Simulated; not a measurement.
# Strontium, hcp: HSE06 after PBE

Aim: see what exact exchange does to the levels, and what it costs. Spin polarisation is left out. The geometry was relaxed under PBE beforehand and is kept. Exact exchange is dear, so the k-mesh is coarse, and PBE is run on the same mesh for comparison.

Program: an electronic-structure code. Level of theory: DFT, plane waves (420 eV) with PBE-made PAW files, scalar-relativistic; functionals as named at each step. These are calculated values, not measurements.

## Step 1: The structure to begin with

It takes space group P6_3/mmc (No. 194, hexagonal). Conventional cell: a = 4.272 Å, b = 4.272 Å, c = 6.999 Å, α = 90.00°, β = 90.00°, γ = 120.00°. Sr (site symmetry -6m2) is surrounded by 12 Sr at 4.27 to 4.28 Å.

As a file:

```cif
data_structure
_symmetry_space_group_name_H-M 'P6_3/mmc'
_symmetry_Int_Tables_number 194
_cell_length_a 4.2715
_cell_length_b 4.2715
_cell_length_c 6.9995
_cell_angle_alpha 90.000
_cell_angle_beta 90.000
_cell_angle_gamma 120.000
_cell_volume 110.60
loop_
_atom_site_label
_atom_site_type_symbol
_atom_site_symmetry_multiplicity
_atom_site_Wyckoff_symbol
_atom_site_fract_x
_atom_site_fract_y
_atom_site_fract_z
_atom_site_occupancy
Sr1 Sr 2 c 0.33333 0.66667 0.25000 1
```

## Step 2: PBE on the coarse mesh

The run with PBE.

input.yaml

```yaml
crystal:
  lattice:
    - [4.2715453067, 0.0, 0.0]
    - [-2.1357726533, 3.6992667491, 0.0]
    - [0.0, 0.0, 6.9994883085]
  atoms:
    - { symbol: Sr, position: [0.3333333333, 0.6666666667, 0.25] }
    - { symbol: Sr, position: [0.6666666667, 0.3333333333, 0.75] }
hamiltonian:
  xc: pbe
  pseudopotentials:
    kind: paw
    paw:
      Sr: "pseudopotentials/Sr.paw"
basis:
  ecutwfc: 420
  fft_grid_basis: typed
kpoints:
  mp_grid: { grid: [5, 5, 3], shift: [0, 0, 0] }
magnetization:
  spin_polarized: false
scf:
  occupations: { method: fermi_dirac, width: 0.1 }
output:
  write_density: true
  write_potential: true
  elf: true
  volumetric_format: npy
```

On the command line:

```console
$ dft run input.yaml --threads 4 --pin off --max-ram 8192MiB --backend cpu --events-out ev --progress --plain --runs-dir out
```

Standard output, shortened:

```text
Warning: RAYON_NUM_THREADS=4 ignored (pool sized by the plan → 4); use --threads N
[...]
Pseudopotentials: kind: paw
Pseudopotential: Sr, paw, valence charge 10, recommended cutoff 420 eV (normal), <dir>
Functional definition: PBE
[...]
Crystal: 2 atoms, lattice volume = 110.603 Å³
Basis set: ecut = 420 eV, 2177 PW (Γ)
Bands: 14, of which v1, the nominal top of the filled ones, is band 10 counted from 1 (9 counted from 0)
Symmetry: 24 space group operations
Space group: P63/mmc (ITA 194), of the structure as read, at distance tolerance 4.8e-5 Å
k-points: 10 of 75
[...]
SCF iter   1: F=—  HF=-7088.482798 eV  |F-HF|=—  |Δ(HF+E_count)|=         —  Δρ=1.65e-3  dr2=7.27e-3  ethr=1.77e-3  ⟨swp⟩=8.7  Hψ=1052  notcnv=0
[...]
SCF iter   6: F=-7088.482507 eV  HF=-7088.482507 eV  |F-HF|=6.00e-9  |Δ(HF+E_count)|=   1.04e-7  Δρ=4.53e-6  dr2=2.42e-8  ethr=5.00e-10  ⟨swp⟩=5.0  Hψ=561  notcnv=0
[...]
SCF converged after 6 iterations
Free energy (F): -7088.482507 eV
[...]
E sigma→0 (E₀):  -7088.438779 eV
Entropy (-TS):   -0.087455 eV (-43.728 meV/atom)
Fermi energy:    5.004961 eV
[...]
--- Band table (eV; the first three rows and the last of 10) ---
  k-point 0: bands = ["-31.5572", "-31.5438", "-13.6391", "-13.4740", "-13.4740", "-13.4482", "-13.4480", "-13.4480", "1.3937", "3.9004", "5.0711", "7.3269", "7.3431", "7.3431"]
[...]
```

Run time: 0.39 s. Hardware: 4 threads of Arm Neoverse V1, shared host; peak memory 0.3 GiB.

Density in a lattice plane of the grid's cell (edges 4.27 and 7.00 Å, at 0.333 of the third edge), which holds Sr.

Ten even steps from '0' (0.04 e/Å³) to '9' (2.70 e/Å³):
```
00000000000000
00000000111000
00000002466310
00000014999830
00000016957941
00000014899730
00000002466310
00000000011000
00000000000000
00000000000000
00000000000000
00000000000000
00000000000000
00000000000000
00000000000000
00000000000000
00000000000000
00000000000000
00000000000000
00000000000000
```
Columns run along the first of these edges and rows up along the second, over one cell in 14 and 20 even steps from the bottom left corner. Atoms in the plane (fractional): Sr at (0.67, 0.75).

ELF in the same plane.

Values, 12 rows by 8 columns:
```
0.18 0.48 0.41 0.11 0.12 0.37 0.29 0.08
0.07 0.32 0.21 0.13 0.79 0.84 0.85 0.59
0.08 0.24 0.14 0.27 0.86 0.16 0.50 0.80
0.07 0.32 0.21 0.13 0.79 0.82 0.85 0.59
0.19 0.48 0.41 0.11 0.14 0.37 0.31 0.09
0.41 0.43 0.43 0.37 0.22 0.14 0.16 0.27
0.19 0.12 0.13 0.25 0.44 0.50 0.49 0.38
0.07 0.12 0.11 0.09 0.29 0.50 0.46 0.19
0.09 0.25 0.21 0.08 0.21 0.47 0.41 0.12
0.07 0.12 0.11 0.09 0.29 0.50 0.46 0.19
0.18 0.11 0.13 0.25 0.44 0.51 0.50 0.39
0.42 0.44 0.44 0.38 0.22 0.13 0.14 0.27
```
Columns run along the first of these edges and rows up along the second, over one cell in 8 and 12 even steps from the bottom left corner. Atoms in the plane (fractional): Sr at (0.67, 0.75).

Both are smooth fields of the valence electrons: close to the nuclei they are not physical.

Outside the cores ELF peaks at 0.59 between the atoms, 3.0 Å from Sr.

## Step 3: HSE06, coarse mesh

The run with HSE06.

Edit input.yaml of step 2 so:

```diff
@@ -9,3 +9,3 @@
 hamiltonian:
-  xc: pbe
+  xc: hse06
   pseudopotentials:
@@ -23,6 +23 @@
   occupations: { method: fermi_dirac, width: 0.1 }
-output:
-  write_density: true
-  write_potential: true
-  elf: true
-  volumetric_format: npy
```

On the command line:

```console
$ dft run input.yaml --threads 4 --pin off --max-ram 8192MiB --backend cpu --events-out ev --progress --plain --runs-dir out
```

Standard output, shortened:

```text
Warning: RAYON_NUM_THREADS=4 ignored (pool sized by the plan → 4); use --threads N
[...]
Pseudopotentials: kind: paw
Pseudopotential: Sr, paw, valence charge 10, recommended cutoff 420 eV (normal), <dir>
Functional definition: HSE06
[...]
Crystal: 2 atoms, lattice volume = 110.603 Å³
Basis set: ecut = 420 eV, 2177 PW (Γ)
Bands: 14, of which v1, the nominal top of the filled ones, is band 10 counted from 1 (9 counted from 0)
Symmetry: 24 space group operations
Space group: P63/mmc (ITA 194), of the structure as read, at distance tolerance 4.8e-5 Å
k-points: 10 of 75
[...]
SCF iter   1: F=—  HF=-7088.484462 eV  |F-HF|=—  |Δ(HF+E_count)|=         —  Δρ=1.88e-3  dr2=8.11e-3  ethr=1.77e-3  ⟨swp⟩=13.8  Hψ=842  notcnv=0
[...]
Frozen-core exchange: fock
[...]
SCF 2 stopped early in 7 iterations: F = -7093.569593 eV  dr2 = 1.67e-6
hybrid outer 1: dexx = +7.163e-3 eV, tail = 8.63e-6 eV
[...]
Frozen-core exchange: fock
[...]
hybrid SCF converged: 2 outer / 9 inner (+9 warm-up), last move |dexx| = 3.58e-7 eV, tail = 1.75e-7 eV
Stability not checked: this state was not tested for a lower state beside it, because the functional holds exact exchange (a hybrid, or Hartree-Fock), whose exchange loop this test does not read (fock_operator; see scf.lower_state_search)
Free energy (F): -7093.569641 eV
Frozen-core exchange: fock
[...]
E sigma→0 (E₀):  -7093.538602 eV
Entropy (-TS):   -0.062080 eV (-31.040 meV/atom)
Fermi energy:    5.102609 eV
[...]
--- Band table (eV; the first three rows and the last of 10) ---
  k-point 0: bands = ["-34.4611", "-34.4466", "-15.2695", "-15.0956", "-15.0956", "-15.0683", "-15.0683", "-15.0617", "0.7607", "3.8908", "4.9527", "7.9377", "7.9377"]
[...]
  guard bands above this table: 1 of the run's 14 bands, where the rule asks 2: the bands that hold charge and the lowest empty level above them stay in the table. The solve was not asked for them (output.publish_guard_bands: true or output.eigenvalues: true publishes all)
```

Run time: 5.7 s. Hardware: 4 threads of Arm Neoverse V1, shared host; peak memory 1.1 GiB.

## Step 4: Side by side

| functional | gap on the mesh | Fermi energy (eV) | SCF cycles | exchange loops | CPU time |
| --- | --- | --- | --- | --- | --- |
| PBE | none (levels filled in part) | 5.005 | 6 | - | 1.2 s |
| HSE06 | none (levels filled in part) | 5.103 | 18 | 2 | 19 s |

## Step 5: Outcome

```
                         quantity                         value
                         PBE: gap  none (levels filled in part)
                       HSE06: gap  none (levels filled in part)
HSE06: SCF cycles, exchange loops                         18, 2
 HSE06: CPU time over that of PBE                            16
           HSE06: relative to fcc                   -2 meV/atom
```

**Reading.** Both PBE and HSE06 leave levels filled in part. The hybrid took 16 times as much CPU time as PBE on the same settings. HSE06 needed 2 outer loops of the exchange operator. The dense-mesh value adds +2.3 meV/atom, the change that PBE shows between the coarse mesh and its own dense run (not shown). Under HSE06 it lies 2 meV/atom below fcc (computed apart in the same way); on such meshes a few tens of meV are uncertain for metals. Absolute energies differ from functional to functional, by eV per atom at times, and say nothing by themselves.
